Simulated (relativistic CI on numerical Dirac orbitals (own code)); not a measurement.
# Ions with 57 electrons, Rf⁴⁷⁺ to Ds⁵³⁺: levels along an isoelectronic sequence

Aim: follow the lowest levels of 57-electron ions as the nuclear charge grows, with one list of configurations.

Method: Dirac-Coulomb-Breit CI, KLI orbitals optimised for each configuration, model QED (radiative potential, 1s self-energy scaled to tabulated hydrogen-like ionisation energies). Code: relativistic CI on numerical Dirac orbitals (own code) version 4.

### Step 1. Starting point

| Quantity | Value |
| --- | --- |
| electrons | 57 |
| ions | Rf⁴⁷⁺, Db⁴⁸⁺, Sg⁴⁹⁺, Bh⁵⁰⁺, Hs⁵¹⁺, Mt⁵²⁺, Ds⁵³⁺ |
| configurations | [Kr] 4d10 4f9 5s2; [Kr] 4d10 4f11; [Xe] 4f3; [Kr] 4d10 4f10 5s; [Kr] 4d10 4f10 6s; [Ar] 3d10 4s 4p6 4d10 4f11 5s; [Ar] 3d10 4s 4p6 4d10 4f12 |

### Step 2. Rf⁴⁷⁺ (Z = 104)

Settings, as recorded:

```ini
atom Rf  Z=104  charge=47  electrons=57
nucleus A=267  rms_radius_fm=5.9532
hamiltonian dirac-coulomb  breit=on  qed=on  c_scale=1
orbitals kli  potential=per-configuration
slater_scale 1
correlation none
mixing on
configurations
  [Kr] 4d10 4f9 5s2
  [Kr] 4d10 4f11
  [Xe] 4f3
  [Kr] 4d10 4f10 5s
  [Kr] 4d10 4f10 6s
  [Ar] 3d10 4s 4p6 4d10 4f11 5s
  [Ar] 3d10 4s 4p6 4d10 4f12
end
```

Started as:

```sh
> python run_levels.py task.json out
```

One command runs all members of the session, one after another, from task.json.

From the run's result record (rounded, not every field):

```text
{
  "status": "converged",
  "levels [i, E_cm, J2, conf, term, w_term, jj, w_jj, g, tau_s]": [
    [0, 0, 15, "4s2 4f11", "4I*", 0.7746, "4f7/2^5", 0.9668, 1.16, "-"],
    [1, 45360.905, 9, "4s2 4f11", "2G*", 0.4615, "4f7/2^5", 0.9925, 1.141, "-"],
    [2, 63718.843, 11, "4s2 4f11", "2H*", 0.5087, "4f7/2^5", 0.9672, 1.133, 0.652],
    [3, 75932.277, 3, "4s2 4f11", "2P*", 0.3877, "4f7/2^5", 0.9912, 1.175, "-"],
    [4, 129997.01, 5, "4s2 4f11", "2D*", 0.5869, "4f7/2^5", 0.9523, 1.15, 0.01409],
    [5, 160499.26, 7, "4s2 4f11", "2F*", 0.4756, "4f7/2^5", 0.9366, 1.147, 0.01988],
    [6, 190924.78, 13, "4s2 4f11", "4I*", 0.9262, "4f5/2^5 4f7/2^6", 0.9862, 1.088, 4.478e-06],
    [7, 233476.18, 9, "4s2 4f11", "2H*", 0.3891, "4f5/2^5 4f7/2^6", 0.9889, 1.032, 6.911e-06],
    [8, 244545.03, 11, "4s2 4f11", "4G*", 0.4041, "4f5/2^5 4f7/2^6", 0.9581, 1.122, 1.415e-05],
    [9, 249389.17, 7, "4s2 4f11", "4F*", 0.6195, "4f5/2^5 4f7/2^6", 0.995, 1.104, 5.92e-06],
    [10, 254533.01, 15, "4s2 4f11", "2K*", 0.5687, "4f5/2^5 4f7/2^6", 0.9493, 1.059, 9.519e-06],
    [11, 257688.9, 3, "4s2 4f11", "4S*", 0.4875, "4f5/2^5 4f7/2^6", 0.9909, 1.313, 7.426e-06],
    [12, 276313.16, 9, "4s2 4f11", "4G*", 0.6968, "4f5/2^5 4f7/2^6", 0.9799, 1.156, 6.053e-06],
    [13, 285302.68, 5, "4s2 4f11", "2D*", 0.5046, "4f5/2^5 4f7/2^6", 0.964, 1.154, 1.401e-05],
    [14, 299419.83, 1, "4s2 4f11", "2P*", 0.7809, "4f5/2^5 4f7/2^6", 0.994, 0.5107, 1.038e-05],
    [15, 301611.06, 13, "4s2 4f11", "2I*", 0.6655, "4f5/2^5 4f7/2^6", 0.9843, 1.022, 5.357e-05],
    [16, 310132, 11, "4s2 4f11", "2I*", 0.4718, "4f5/2^5 4f7/2^6", 0.9793, 1.023, 1.562e-05],
    [17, 315059.41, 17, "4s2 4f11", "2L*", 0.9999, "4f5/2^5 4f7/2^6", 0.9999, 1.051, 0.0001563],
    [18, 321329.88, 3, "4s2 4f11", "4D*", 0.4215, "4f5/2^5 4f7/2^6", 0.9686, 0.9883, 6.46e-06],
    [19, 325058, 7, "4s2 4f11", "4D*", 0.6606, "4f5/2^5 4f7/2^6", 0.9456, 1.288, 1.102e-05],
    "... 20 more rows left out ..."
  ],
  "lines, the strongest and those to the lowest levels [upper, lower, type, S_au, A_per_s, branching]": [
    [6, 0, "M1", 16.16, 2.167e+05, 0.9703],
    [6, 2, "M1", 1.673, 6635, 0.02971],
    [7, 1, "M1", 5.671, 1.018e+05, 0.7037],
    [7, 2, "M1", 3.241, 4.277e+04, 0.2955],
    [8, 1, "M1", 1.283, 2.279e+04, 0.3224],
    [8, 2, "M1", 3.433, 4.562e+04, 0.6454],
    [9, 1, "M1", 5.672, 1.624e+05, 0.9616],
    [10, 0, "M1", 3.747, 1.042e+05, 0.9917],
    [12, 1, "M1", 0.361, 1.2e+04, 0.07261],
    [12, 2, "M1", 5.369, 1.392e+05, 0.8423]
  ],
  "n_levels_all": 882,
  "total_energy [Ha]": -37264.234436,
  "configurations [conf, odd, states, E_av_cm, breit_Ha, qed_Ha, corr_Ha]": [
    ["4s2 4f9 5s2", 1, 2002, 6.83095e+06, 58.59, 42.81, "-"],
    ["4s2 4f11", 1, 364, 351656, 58.48, 42.66, "-"],
    ["4s2 4f3 5s2 5p6", 1, 364, 3.98327e+07, 59.01, 42.95, "-"],
    ["4s2 4f10 5s", 0, 2002, 3.52528e+06, 58.54, 42.73, "-"],
    ["4s2 4f10 6s", 0, 2002, 9.94346e+06, 58.49, 42.7, "-"],
    ["4s 4f11 5s", 1, 1456, 1.62196e+07, 58.34, 42.54, "-"],
    ["4s 4f12", 0, 182, 1.30357e+07, 58.29, 42.47, "-"]
  ]
}
```

Run time: 0.78 s. Hardware: 1 thread of Arm Neoverse N1, shared host.

### Step 3. Db⁴⁸⁺ (Z = 105)

The settings differ from step 2 so:

```diff
@@ -1,3 +1,3 @@
-atom Rf  Z=104  charge=47  electrons=57
-nucleus A=267  rms_radius_fm=5.9532
+atom Db  Z=105  charge=48  electrons=57
+nucleus A=268  rms_radius_fm=5.9599
 hamiltonian dirac-coulomb  breit=on  qed=on  c_scale=1
```

Results of the run:

```text
{
  "status": "converged",
  "levels [i, E_cm, J2, conf, term, w_term, jj, w_jj, g, tau_s]": [
    [0, 0, 15, "4s2 4f11", "4I*", 0.7699, "4f7/2^5", 0.9688, 1.159, "-"],
    [1, 46010.669, 9, "4s2 4f11", "2G*", 0.4625, "4f7/2^5", 0.993, 1.14, "-"],
    [2, 64854.401, 11, "4s2 4f11", "2H*", 0.5074, "4f7/2^5", 0.9697, 1.133, 0.6515],
    [3, 77161.286, 3, "4s2 4f11", "2P*", 0.3882, "4f7/2^5", 0.9919, 1.173, "-"],
    [4, 132444.27, 5, "4s2 4f11", "2D*", 0.5873, "4f7/2^5", 0.9558, 1.15, 0.01444],
    [5, 163747.37, 7, "4s2 4f11", "2F*", 0.4796, "4f7/2^5", 0.9411, 1.146, 0.02251],
    [6, 202551.86, 13, "4s2 4f11", "4I*", 0.9243, "4f5/2^5 4f7/2^6", 0.987, 1.087, 3.762e-06],
    [7, 245854.18, 9, "4s2 4f11", "2H*", 0.3901, "4f5/2^5 4f7/2^6", 0.9897, 1.033, 5.785e-06],
    [8, 257045.43, 11, "4s2 4f11", "4G*", 0.3998, "4f5/2^5 4f7/2^6", 0.9616, 1.122, 1.194e-05],
    [9, 261972.29, 7, "4s2 4f11", "4F*", 0.62, "4f5/2^5 4f7/2^6", 0.9955, 1.103, 4.983e-06],
    [10, 266876.84, 15, "4s2 4f11", "2K*", 0.5616, "4f5/2^5 4f7/2^6", 0.9525, 1.059, 8.116e-06],
    [11, 270496.87, 3, "4s2 4f11", "4S*", 0.4872, "4f5/2^5 4f7/2^6", 0.9915, 1.314, 6.203e-06],
    [12, 289462.53, 9, "4s2 4f11", "4G*", 0.6965, "4f5/2^5 4f7/2^6", 0.9812, 1.156, 5.085e-06],
    [13, 298351.42, 5, "4s2 4f11", "2D*", 0.5084, "4f5/2^5 4f7/2^6", 0.9673, 1.154, 1.18e-05],
    "... 26 more rows left out ..."
  ],
  "n_levels_all": 882,
  "total_energy [Ha]": -38191.058419,
  "configurations [conf, odd, states, E_av_cm, breit_Ha, qed_Ha, corr_Ha]": [
    ["4s2 4f9 5s2", 1, 2002, 7.08026e+06, 60.77, 44.45, "-"],
    ["4s2 4f11", 1, 364, 368355, 60.66, 44.29, "-"],
    ["4s2 4f3 5s2 5p6", 1, 364, 4.1319e+07, 61.2, 44.59, "-"],
    ["4s2 4f10 5s", 0, 2002, 3.65743e+06, 60.71, 44.37, "-"],
    ["4s2 4f10 6s", 0, 2002, 1.03155e+07, 60.66, 44.33, "-"],
    ["4s 4f11 5s", 1, 1456, 1.67717e+07, 60.51, 44.17, "-"],
    ["4s 4f12", 0, 182, 1.3472e+07, 60.45, 44.09, "-"]
  ]
}
```

Run time: 0.81 s. Hardware: 1 thread of Arm Neoverse N1, shared host.

### Step 4. Sg⁴⁹⁺ (Z = 106)

The settings differ from step 3 so:

```diff
@@ -1,3 +1,3 @@
-atom Db  Z=105  charge=48  electrons=57
-nucleus A=268  rms_radius_fm=5.9599
+atom Sg  Z=106  charge=49  electrons=57
+nucleus A=269  rms_radius_fm=5.9666
 hamiltonian dirac-coulomb  breit=on  qed=on  c_scale=1
```

Results of the run:

```text
{
  "status": "converged",
  "levels [i, E_cm, J2, conf, term, w_term, jj, w_jj, g, tau_s]": [
    [0, 0, 15, "4s2 4f11", "4I*", 0.7652, "4f7/2^5", 0.9707, 1.158, "-"],
    [1, 46666.037, 9, "4s2 4f11", "2G*", 0.4635, "4f7/2^5", 0.9934, 1.14, "-"],
    [2, 65988.779, 11, "4s2 4f11", "2H*", 0.5061, "4f7/2^5", 0.9719, 1.134, 0.652],
    [3, 78396.812, 3, "4s2 4f11", "2P*", 0.3886, "4f7/2^5", 0.9925, 1.171, "-"],
    [4, 134890.17, 5, "4s2 4f11", "2D*", 0.5876, "4f7/2^5", 0.9591, 1.15, 0.0148],
    [5, 166990.35, 7, "4s2 4f11", "2F*", 0.4832, "4f7/2^5", 0.9453, 1.146, 0.02523],
    [6, 214680.45, 13, "4s2 4f11", "4I*", 0.9225, "4f5/2^5 4f7/2^6", 0.9877, 1.087, 3.169e-06],
    [7, 258733.32, 9, "4s2 4f11", "2H*", 0.3911, "4f5/2^5 4f7/2^6", 0.9905, 1.034, 4.858e-06],
    [8, 270044.2, 11, "4s2 4f11", "4G*", 0.3957, "4f5/2^5 4f7/2^6", 0.9648, 1.121, 1.01e-05],
    [9, 275062.35, 7, "4s2 4f11", "4F*", 0.6203, "4f5/2^5 4f7/2^6", 0.9959, 1.103, 4.206e-06],
    [10, 279717.92, 15, "4s2 4f11", "2K*", 0.5548, "4f5/2^5 4f7/2^6", 0.9554, 1.059, 6.934e-06],
    [11, 283811.12, 3, "4s2 4f11", "4S*", 0.4868, "4f5/2^5 4f7/2^6", 0.9921, 1.314, 5.199e-06],
    [12, 303115.61, 9, "4s2 4f11", "4G*", 0.6961, "4f5/2^5 4f7/2^6", 0.9824, 1.155, 4.284e-06],
    [13, 311912.01, 5, "4s2 4f11", "2D*", 0.512, "4f5/2^5 4f7/2^6", 0.9703, 1.153, 9.961e-06],
    "... 26 more rows left out ..."
  ],
  "n_levels_all": 882,
  "total_energy [Ha]": -39135.278338,
  "configurations [conf, odd, states, E_av_cm, breit_Ha, qed_Ha, corr_Ha]": [
    ["4s2 4f9 5s2", 1, 2002, 7.32687e+06, 63.02, 46.13, "-"],
    ["4s2 4f11", 1, 364, 385701, 62.9, 45.96, "-"],
    ["4s2 4f3 5s2 5p6", 1, 364, 4.28141e+07, 63.46, 46.28, "-"],
    ["4s2 4f10 5s", 0, 2002, 3.78858e+06, 62.96, 46.04, "-"],
    ["4s2 4f10 6s", 0, 2002, 1.06924e+07, 62.9, 46.01, "-"],
    ["4s 4f11 5s", 1, 1456, 1.73379e+07, 62.74, 45.84, "-"],
    ["4s 4f12", 0, 182, 1.3924e+07, 62.69, 45.76, "-"]
  ]
}
```

Wall time 0.78 s (1 thread of Arm Neoverse N1, shared host).

### Step 5. Bh⁵⁰⁺ (Z = 107)

The settings differ from step 4 so:

```diff
@@ -1,3 +1,3 @@
-atom Sg  Z=106  charge=49  electrons=57
-nucleus A=269  rms_radius_fm=5.9666
+atom Bh  Z=107  charge=50  electrons=57
+nucleus A=270  rms_radius_fm=5.9733
 hamiltonian dirac-coulomb  breit=on  qed=on  c_scale=1
```

Results of the run:

```text
{
  "status": "converged",
  "levels [i, E_cm, J2, conf, term, w_term, jj, w_jj, g, tau_s]": [
    [0, 0, 15, "4s2 4f11", "4I*", 0.7607, "4f7/2^5", 0.9725, 1.157, "-"],
    [1, 47327.243, 9, "4s2 4f11", "2G*", 0.4644, "4f7/2^5", 0.9938, 1.14, "-"],
    [2, 67122.484, 11, "4s2 4f11", "2H*", 0.5049, "4f7/2^5", 0.974, 1.134, 0.6535],
    [3, 79639.247, 3, "4s2 4f11", "2P*", 0.389, "4f7/2^5", 0.993, 1.169, "-"],
    [4, 137335.8, 5, "4s2 4f11", "2D*", 0.5878, "4f7/2^5", 0.962, 1.15, 0.01517],
    [5, 170229.35, 7, "4s2 4f11", "2F*", 0.4867, "4f7/2^5", 0.9491, 1.146, 0.02799],
    [6, 227323.5, 13, "4s2 4f11", "4I*", 0.9208, "4f5/2^5 4f7/2^6", 0.9884, 1.086, 2.677e-06],
    [7, 272126.84, 9, "4s2 4f11", "2H*", 0.3919, "4f5/2^5 4f7/2^6", 0.9912, 1.035, 4.091e-06],
    [8, 283554.67, 11, "4s2 4f11", "4G*", 0.3918, "4f5/2^5 4f7/2^6", 0.9677, 1.121, 8.558e-06],
    [9, 288672.15, 7, "4s2 4f11", "4F*", 0.6203, "4f5/2^5 4f7/2^6", 0.9962, 1.103, 3.559e-06],
    [10, 293069.4, 15, "4s2 4f11", "2K*", 0.5482, "4f5/2^5 4f7/2^6", 0.9581, 1.059, 5.935e-06],
    [11, 297644.82, 3, "4s2 4f11", "4S*", 0.4864, "4f5/2^5 4f7/2^6", 0.9926, 1.315, 4.371e-06],
    [12, 317285.6, 9, "4s2 4f11", "4G*", 0.6955, "4f5/2^5 4f7/2^6", 0.9836, 1.155, 3.619e-06],
    [13, 325996.95, 5, "4s2 4f11", "2D*", 0.5155, "4f5/2^5 4f7/2^6", 0.9729, 1.153, 8.431e-06],
    "... 26 more rows left out ..."
  ],
  "n_levels_all": 882,
  "total_energy [Ha]": -40097.348213,
  "configurations [conf, odd, states, E_av_cm, breit_Ha, qed_Ha, corr_Ha]": [
    ["4s2 4f9 5s2", 1, 2002, 7.57017e+06, 65.34, 47.85, "-"],
    ["4s2 4f11", 1, 364, 403712, 65.22, 47.67, "-"],
    ["4s2 4f3 5s2 5p6", 1, 364, 4.43164e+07, 65.8, 48.01, "-"],
    ["4s2 4f10 5s", 0, 2002, 3.91844e+06, 65.28, 47.76, "-"],
    ["4s2 4f10 6s", 0, 2002, 1.10739e+07, 65.22, 47.72, "-"],
    ["4s 4f11 5s", 1, 1456, 1.79186e+07, 65.05, 47.54, "-"],
    ["4s 4f12", 0, 182, 1.43925e+07, 64.99, 47.46, "-"]
  ]
}
```

It took 0.78 s on 1 thread of Arm Neoverse N1, shared host.

[end of part 1 of 2]
